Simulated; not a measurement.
Set up this calculation, as the native input.

```
Task                : relaxation of cell and atoms
Functional          : PBEsol
Dispersion          : D3(BJ)
Potentials or basis : built-in PAW
Cutoff              : 420 eV (not typed: the program's choice for these potentials)
k mesh              : 6 × 6 × 2
Occupations         : fermi-dirac, width 0.05 eV
Spin                : no spin polarisation
```

Hf2Pd2Se2Br2O3:

```xyz
11
Lattice="7.5867 -1.7097 -1.1758 7.5867 1.7097 -1.1758 -2.0245 0.0000 13.0516" Properties=species:S:1:pos:R:3 pbc="T T T"
Hf   14.2165    0.0000   -1.4206
Hf    8.6262    0.0000    2.2691
Pd    1.6873    0.0000    6.2302
Pd    3.3945    0.0000    8.9390
Se   12.2827    0.0000    8.8683
Se   10.7952    0.0000    5.8168
Br    8.8069    0.0000   -0.7891
Br    3.1532    0.0000    3.1608
O     8.2058    0.0000    4.0943
O     5.7021    0.0000    0.0464
O     0.0207    0.0000    2.8206
```

The cell was built by a generator and needn't be a form met in nature.

These files were run (other wordings do the same):

input.yaml

```yaml
crystal:
  lattice:
    - [7.58666, -1.70971, -1.17576]
    - [7.58666, 1.70971, -1.17576]
    - [-2.02446, 0.0, 13.05155]
  atoms:
    - { symbol: Hf, position: [0.94514, 0.94514, 0.06144] }
    - { symbol: Hf, position: [0.60628, 0.60628, 0.28309] }
    - { symbol: Pd, position: [0.1792, 0.1792, 0.50964] }
    - { symbol: Pd, position: [0.32286, 0.32286, 0.74307] }
    - { symbol: Se, position: [0.92232, 0.92232, 0.84566] }
    - { symbol: Se, position: [0.78991, 0.78991, 0.588] }
    - { symbol: Br, position: [0.58645, 0.58645, 0.0452] }
    - { symbol: Br, position: [0.24604, 0.24604, 0.28651] }
    - { symbol: O, position: [0.59701, 0.59701, 0.42127] }
    - { symbol: O, position: [0.38554, 0.38554, 0.07302] }
    - { symbol: O, position: [0.03094, 0.03094, 0.22169] }
hamiltonian:
  xc: pbesol
  pseudopotentials: { kind: paw }
  dispersion: d3bj
kpoints:
  mp_grid: { grid: [6, 6, 2] }
scf:
  occupations: { method: fermi_dirac, width: 0.05 }
output:
  forces: true
  stress: true
  eigenvalues: true
relax:
  f_tol: 0.01
  max_steps: 40
  cell: { stress_tol: 0.05 }
```

Potentials or basis: built-in PAW.

The run is started by

```sh
$ dft run input.yaml --threads 8 --pin off --max-ram 20480MiB --backend cpu --events-out ev --progress --plain --runs-dir out
```

It gave:

```json
{"Relaxed volume": "18.64 Å³/atom", "Relaxed cell": "a = 6.142 Å, b = 6.142 Å, c = 10.357 Å, α = 93.44°, β = 93.44°, γ = 31.72°", "Space group after relaxing (to 0.05 Å)": "Cm (No. 8)", "Energy gained by relaxing": "104.2 meV/atom", "Ionic steps": "28", "Pressure after relaxing": "0.0 GPa", "Largest force after relaxing": "0.010 eV/Å", "Band gap on the k mesh": "0.53 eV, indirect (least direct gap 0.73 eV)"}
```

Caveat: the volume moved by over 15 %; the plane-wave basis is chosen anew once the cell has moved, so the energies of steps on either side of that aren't comparable; spin-orbit coupling is left out, which moves the levels of the heavy elements; the PAW data sets come from PBE, with cores solved anew for the run's functional, which leaves a small shift of forces and pressure.

It took 9.8 min on 8 threads of Arm Neoverse V1, with other jobs on the host, peak memory 1.9 GiB.
